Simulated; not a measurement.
# Ge24H10 slab: relaxing the atoms and nudged elastic band, part 3 of 3

Aim: for Ge24H10 slab, 3 runs in a chain (relaxing the atoms and nudged elastic band).

DFT PBE, scalar-relativistic, plane waves, PAW.

## (4) Nudged elastic band

It takes the final geometry of step 2.

Contents of input.yaml:

```yaml
crystal:
  lattice:
    - [8.14756718, 0.0, 0.0]
    - [0.0, 8.14756718, 0.0]
    - [0.0, 0.0, 26.5319319]
  atoms:
    - { symbol: Ge, position: [0.0, 0.0860823483, 0.5590703836] }
    - { symbol: Ge, position: [0.0, 0.3942243677, 0.5441340247] }
    - { symbol: Ge, position: [0.5, 0.1023030391, 0.5647211489] }
    - { symbol: Ge, position: [0.5, 0.4186357295, 0.5812752026] }
    - { symbol: Ge, position: [0.2576604847, 0.0089382747, 0.5152102463] }
    - { symbol: Ge, position: [0.2736832084, 0.48579145, 0.5165862375] }
    - { symbol: Ge, position: [0.7423395153, 0.0089382747, 0.5152102463] }
    - { symbol: Ge, position: [0.7263167916, 0.48579145, 0.5165862375] }
    - { symbol: Ge, position: [0.2483083854, 0.2452955722, 0.456281501] }
    - { symbol: Ge, position: [0.2516776637, 0.7465068803, 0.465212336] }
    - { symbol: Ge, position: [0.7516916146, 0.2452955722, 0.456281501] }
    - { symbol: Ge, position: [0.7483223363, 0.7465068803, 0.465212336] }
    - { symbol: Ge, position: [0.0, 0.2480481254, 0.4033169836] }
    - { symbol: Ge, position: [0.0, 0.7475126847, 0.4100666208] }
    - { symbol: Ge, position: [0.5, 0.2537820071, 0.4037851293] }
    - { symbol: Ge, position: [0.5, 0.7514467923, 0.4091299042] }
    - { symbol: Ge, position: [0.0, -0.0059140952, 0.3527372714] }
    - { symbol: Ge, position: [0.0, 0.5023252837, 0.3526901754] }
    - { symbol: Ge, position: [0.5, -0.0014386686, 0.352732994] }
    - { symbol: Ge, position: [0.5, 0.5055602301, 0.3524162866] }
    - { symbol: Ge, position: [0.25, 0.0, 0.30003212] }
    - { symbol: Ge, position: [0.25, 0.5, 0.30003212] }
    - { symbol: Ge, position: [0.75, 0.0, 0.30003212] }
    - { symbol: Ge, position: [0.75, 0.5, 0.30003212] }
    - { symbol: H, position: [0.25, 0.150879, 0.26383303] }
    - { symbol: H, position: [0.25, 0.849121, 0.26383303] }
    - { symbol: H, position: [0.25, 0.650879, 0.26383303] }
    - { symbol: H, position: [0.25, 0.349121, 0.26383303] }
    - { symbol: H, position: [0.75, 0.150879, 0.26383303] }
    - { symbol: H, position: [0.75, 0.849121, 0.26383303] }
    - { symbol: H, position: [0.75, 0.650879, 0.26383303] }
    - { symbol: H, position: [0.75, 0.349121, 0.26383303] }
    - { symbol: H, position: [0.0, 0.0525802399, 0.6168599792] }
    - { symbol: H, position: [0.5, 0.0086176169, 0.6161145522] }
scf:
  occupations: { method: gaussian, width: 0.03 }
output:
  forces: true
hamiltonian:
  xc: pbe
efield:
  axis: 3
  dipole_correction: true
kpoints:
  mp_grid: { grid: [4, 4, 1] }
neb:
  images: 5
  f_tol: 0.05
  max_iterations: 60
  order_check: false
  initial_path: idpp
  constraints: [{ sites: [20, 21, 22, 23, 24, 25, 26, 27, 28, 29, 30, 31] }]
  final_atoms:
    - { symbol: Ge, position: [5.63168e-05, 0.0787362937, 0.5788120617] }
    - { symbol: Ge, position: [1.52923e-05, 0.3758210855, 0.5462054016] }
    - { symbol: Ge, position: [0.5000297332, 0.1241551393, 0.5461906546] }
    - { symbol: Ge, position: [0.5000059258, 0.421224982, 0.5787840392] }
    - { symbol: Ge, position: [0.2334999709, 0.0107456649, 0.5170739559] }
    - { symbol: Ge, position: [0.2665190072, 0.4892318965, 0.5170678256] }
    - { symbol: Ge, position: [0.7665688267, 0.0107446016, 0.5170775693] }
    - { symbol: Ge, position: [0.7335009059, 0.4892290823, 0.5170676214] }
    - { symbol: Ge, position: [0.2499879833, 0.2499841177, 0.4563282809] }
    - { symbol: Ge, position: [0.2500036155, 0.7499942904, 0.4657363877] }
    - { symbol: Ge, position: [0.7500103439, 0.2499806861, 0.4563291378] }
    - { symbol: Ge, position: [0.7500147026, 0.749997206, 0.4657376456] }
    - { symbol: Ge, position: [-9.986e-07, 0.2452286526, 0.4032913622] }
    - { symbol: Ge, position: [5.7109e-06, 0.7459259217, 0.4100183918] }
    - { symbol: Ge, position: [0.4999995441, 0.2547527784, 0.4032976732] }
    - { symbol: Ge, position: [0.5000085307, 0.7540632417, 0.4100213039] }
    - { symbol: Ge, position: [7.848e-07, -0.0078586686, 0.3526199425] }
    - { symbol: Ge, position: [-2.133e-07, 0.5006945171, 0.3527363642] }
    - { symbol: Ge, position: [0.500000603, -0.0007049704, 0.3527378155] }
    - { symbol: Ge, position: [0.5000007153, 0.5078441882, 0.3526231021] }
    - { symbol: Ge, position: [0.25, 0.0, 0.30003213] }
    - { symbol: Ge, position: [0.25, 0.5, 0.30003213] }
    - { symbol: Ge, position: [0.75, 0.0, 0.30003213] }
    - { symbol: Ge, position: [0.75, 0.5, 0.30003213] }
    - { symbol: H, position: [0.25, 0.150879, 0.26383303] }
    - { symbol: H, position: [0.25, 0.849121, 0.26383303] }
    - { symbol: H, position: [0.25, 0.650879, 0.26383303] }
    - { symbol: H, position: [0.25, 0.349121, 0.26383303] }
    - { symbol: H, position: [0.75, 0.150879, 0.26383303] }
    - { symbol: H, position: [0.75, 0.849121, 0.26383303] }
    - { symbol: H, position: [0.75, 0.650879, 0.26383303] }
    - { symbol: H, position: [0.75, 0.349121, 0.26383303] }
    - { symbol: H, position: [0.2039121783, 0.0471942802, 0.7628947226] }
    - { symbol: H, position: [0.2955657281, 0.0471996462, 0.7601406036] }
```

Launch:

```sh
dft run input.yaml --threads 12 --pin off --max-ram 24576MiB --backend cpu --events-out ev --progress --plain --runs-dir out
```

The program printed, cut to the lines that bear on the results:

```text
Warning: neb: disabling space-group detection — the band's intermediate images generally break the endpoint symmetry, so no spatial operation reduces the k-mesh or symmetrises the density, except that a semilocal band can use its path's symmetry ahead of convergence; time reversal is [...]
Warning: RAYON_NUM_THREADS=12 ignored (pool sized by the plan → 12); use --threads N
[...]
Pseudopotentials: kind: paw
Pseudopotential: Ge, paw, valence charge 14, recommended cutoff 420 eV (normal), Ge.paw
Pseudopotential: H, paw, valence charge 1, recommended cutoff 420 eV (normal), H.paw
[...]
NSCF: frozen V_eff on 10 k-points
NEB image 6
[...]
NSCF: frozen V_eff on 10 k-points
NEB end point (image 0): max|allowed force component| = 1.440e-2 eV/Å (the criterion of neb.relax_end_points is 1.000e-2)
NEB end point (image 6): max|allowed force component| = 1.584e-2 eV/Å (the criterion of neb.relax_end_points is 1.000e-2)
NEB image 1
SCF iter   1: F=—  HF=-103230.843725 eV  |F-HF|=—  |Δ(HF+E_count)|=         —  Δρ=1.99e-3  dr2=3.74e-1  ethr=1.77e-3  p=-0.322 e·Å  D=-3.31e-2 V/Å  ΔV_dip=0.88 eV  dr2_dipole=5.30e-2  V_vac-E_F(+/−)=5.38/4.50 eV  ⟨swp⟩=6.1  Hψ=7703  notcnv=0  defer=109
[...]
```

## (5) The log goes on

Output, continued, cut to the lines that bear on the results:

```text
SCF iter   2: F=—  HF=-103230.974852 eV  |F-HF|=—  |Δ(HF+E_count)|=   1.31e-1  Δρ=2.31e-3  dr2=1.85e0  ethr=1.08e-4  p=0.021 e·Å  D=2.20e-3 V/Å  ΔV_dip=-0.06 eV  dr2_dipole=7.57e-1  V_vac-E_F(+/−)=5.00/5.06 eV  ⟨swp⟩=3.0  Hψ=2865  notcnv=0  defer=289
[...]
NEB image 2
[...]
NEB image 3
[...]
NEB image 4
[...]
SCF iter   9: F=—  HF=-103228.188019 eV  |F-HF|=—  |Δ(HF+E_count)|=   2.29e-6  Δρ=8.76e-6  dr2=3.87e-6  ethr=6.74e-9  p=-0.157 e·Å  D=-1.61e-2 V/Å  ΔV_dip=0.43 eV  dr2_dipole=7.52e-7  V_vac-E_F(+/−)=5.07/4.65 eV  ⟨swp⟩=2.0  Hψ=2109  notcnv=0  defer=288
```

## (6) The output, continued

The log, continued, cut to the lines that bear on the results:

```text
SCF iter  10: F=—  HF=-103228.188020 eV  |F-HF|=—  |Δ(HF+E_count)|=   8.82e-7  Δρ=3.00e-6  dr2=2.08e-7  ethr=1.12e-9  p=-0.157 e·Å  D=-1.61e-2 V/Å  ΔV_dip=0.43 eV  dr2_dipole=2.42e-8  V_vac-E_F(+/−)=5.07/4.65 eV  ⟨swp⟩=2.0  Hψ=2309  notcnv=0  defer=288
[...]
NEB image 5
[...]
    - { symbol: H, position: [0.7500000000000001, 0.150879, 0.26383303] }
    - { symbol: H, position: [0.7500000000000001, 0.8491210000000001, 0.26383303] }
    - { symbol: H, position: [0.7500000000000001, 0.650879, 0.26383303] }
    - { symbol: H, position: [0.7500000000000001, 0.349121, 0.26383303] }
    - { symbol: H, position: [0.18569357024648753, 0.05950848475724062, 0.6114473284300993] }
    - { symbol: H, position: [0.3183398152302581, 0.057362813156491554, 0.6117018488491626] }
```

Wall time 2 h (12 threads of Intel Xeon Platinum 8259CL at 2.50GHz (Skylake/Cascade Lake), shared host); peak memory 20 GiB.

## (7) The band, image by image

Images 0 and 6 are the ends. Energies count from image 0; the path length is the program's own measure over all atoms.

```
image  path (Å)  energy (eV)  Ge3–H34 (Å)  Ge1–H33 (Å)  H33–H34 (Å)    H33 x y z (Å)    H34 x y z (Å)  band force (eV/Å)
    0     0.000       0.0000         1.56         1.56         4.09  0.00 0.43 16.37  4.07 0.07 16.35                  -
    1     1.134       0.3302         1.57         1.57         2.63  0.72 0.47 16.29  3.34 0.27 16.31              0.004
   2*     2.269       1.3042         1.82         1.84         1.08  1.51 0.48 16.22  2.59 0.47 16.23              0.024
    3     3.888       0.7996         2.99         2.75         0.76  2.09 0.35 17.02  2.83 0.39 17.19              0.002
    4     5.507       0.7632         4.25         3.37         0.75  2.11 0.20 17.99  2.73 0.17 18.41              0.003
    5     7.126       0.7704         5.39         3.82         0.75  1.58 0.42 18.86  2.07 0.43 19.43              0.001
    6     8.746       0.7818         5.95         5.17         0.75  1.66 0.38 20.24  2.41 0.38 20.17                  -
```

The star marks the climbing image.

image, energy (eV) and a bar:
```
        0      0.000 
        1      0.330 ########
        2      1.304 ##############################
        3      0.800 ##################
        4      0.763 ##################
        5      0.770 ##################
        6      0.782 ##################
```

How the highest energy settled:

```
iteration  highest image above image 0 (eV)  largest band force (eV/Å)
        1                            5.9480                      3.790
        3                            4.5372                      8.025
        5                            2.9243                      4.628
        7                            2.2574                      2.564
        9                            2.0543                      1.474
       11                            1.4031                      0.640
       13                            1.1218                      1.957
       15                            0.9845                      0.192
       17                            1.0613                      0.357
       19                            1.1288                      0.283
       21                            1.2117                      0.314
       23                            1.3574                      0.377
       25                            1.3166                      0.195
       27                            1.3042                      0.024
```

Positions (Å) of images 0, 2, 6:

```xyz
34
Lattice="8.148 0.000 0.000 0.000 8.148 0.000 0.000 0.000 26.532" Properties=species:S:1:pos:R:3 pbc="T T T" image=0 dE=0.0000
Ge    0.000    0.701   14.833
Ge    0.000    3.212   14.437
Ge    4.074    0.834   14.983
Ge    4.074    3.411   15.422
Ge    2.099    0.073   13.670
Ge    2.230    3.958   13.706
Ge    6.048    0.073   13.670
Ge    5.918    3.958   13.706
Ge    2.023    1.999   12.106
Ge    2.051    6.082   12.343
Ge    6.124    1.999   12.106
Ge    6.097    6.082   12.343
Ge    0.000    2.021   10.701
Ge    0.000    6.090   10.880
Ge    4.074    2.068   10.713
Ge    4.074    6.122   10.855
Ge    0.000   -0.048    9.359
Ge    0.000    4.093    9.358
Ge    4.074   -0.012    9.359
Ge    4.074    4.119    9.350
Ge    2.037    0.000    7.960
Ge    2.037    4.074    7.960
Ge    6.111    0.000    7.960
Ge    6.111    4.074    7.960
H     2.037    1.229    7.000
H     2.037    6.918    7.000
H     2.037    5.303    7.000
H     2.037    2.844    7.000
H     6.111    1.229    7.000
H     6.111    6.918    7.000
H     6.111    5.303    7.000
H     6.111    2.844    7.000
H     0.000    0.428   16.366
H     4.074    0.070   16.347
34
Lattice="8.148 0.000 0.000 0.000 8.148 0.000 0.000 0.000 26.532" Properties=species:S:1:pos:R:3 pbc="T T T" image=2 dE=1.3042
Ge    0.185    0.665   14.968
Ge    0.046    3.146   14.437
Ge    3.821    0.881   14.952
Ge    4.061    3.460   15.424
Ge    2.033    0.116   13.413
Ge    2.241    4.014   13.709
Ge    6.043    0.025   13.929
Ge    5.957    3.939   13.743
Ge    2.018    2.116   12.013
Ge    2.045    6.072   12.264
Ge    6.108    1.929   12.222
Ge    6.107    6.093   12.422
Ge   -0.057    2.024   10.708
Ge   -0.033    6.091   10.873
Ge    4.108    2.061   10.710
Ge    4.108    6.119   10.862
Ge   -0.005   -0.044    9.361
Ge   -0.026    4.093    9.355
Ge    4.081   -0.017    9.361
Ge    4.098    4.118    9.351
Ge    2.037    0.000    7.960
Ge    2.037    4.074    7.960
Ge    6.111    0.000    7.960
Ge    6.111    4.074    7.960
H     2.037    1.229    7.000
H     2.037    6.918    7.000
H     2.037    5.303    7.000
H     2.037    2.844    7.000
H     6.111    1.229    7.000
H     6.111    6.918    7.000
H     6.111    5.303    7.000
H     6.111    2.844    7.000
H     1.513    0.485   16.223
H     2.594    0.467   16.230
34
Lattice="8.148 0.000 0.000 0.000 8.148 0.000 0.000 0.000 26.532" Properties=species:S:1:pos:R:3 pbc="T T T" image=6 dE=0.7818
Ge    0.000    0.642   15.357
Ge    0.000    3.062   14.492
Ge    4.074    1.012   14.491
Ge    4.074    3.432   15.356
Ge    1.902    0.088   13.719
Ge    2.171    3.986   13.719
Ge    6.246    0.088   13.719
Ge    5.976    3.986   13.719
Ge    2.037    2.037   12.107
Ge    2.037    6.111   12.357
Ge    6.111    2.037   12.107
Ge    6.111    6.111   12.357
Ge    0.000    1.998   10.700
Ge    0.000    6.077   10.879
Ge    4.074    2.076   10.700
Ge    4.074    6.144   10.879
Ge    0.000   -0.064    9.356
Ge    0.000    4.079    9.359
Ge    4.074   -0.006    9.359
Ge    4.074    4.138    9.356
Ge    2.037    0.000    7.960
Ge    2.037    4.074    7.960
Ge    6.111    0.000    7.960
Ge    6.111    4.074    7.960
H     2.037    1.229    7.000
H     2.037    6.918    7.000
H     2.037    5.303    7.000
H     2.037    2.844    7.000
H     6.111    1.229    7.000
H     6.111    6.918    7.000
H     6.111    5.303    7.000
H     6.111    2.844    7.000
H     1.661    0.385   20.241
H     2.408    0.385   20.168
```

## (8) The runs side by side

The summary covers parts 1 to 3.

| step | energy above the lowest (eV) | gap on the mesh (eV) | time |
| --- | --- | --- | --- |
| 2 | 0.000 | 0.41 | 4.5 min |
| 3 | 0.782 | n/a | 3.4 min |

```
                    quantity                  value
            barrier forwards                1.30 eV
           barrier backwards                0.52 eV
second end relative to first              +0.782 eV
               highest image  2 of 0 to 6, climbing
             band iterations                     27
```

Along this path the system climbs 1.30 eV from the first end (50 kT at 300 K); with a typical attempt rate of 10^13 per second that is roughly 10^-9 events a second. The second end lies 0.78 eV above the first, so the way back costs 0.52 eV. The input switches the test of curvatures off, so the top was not shown to be a first-order saddle.

The gaps are Kohn-Sham values of a semilocal functional, not quasiparticle or optical gaps. Such gaps usually fall short of the measured ones.
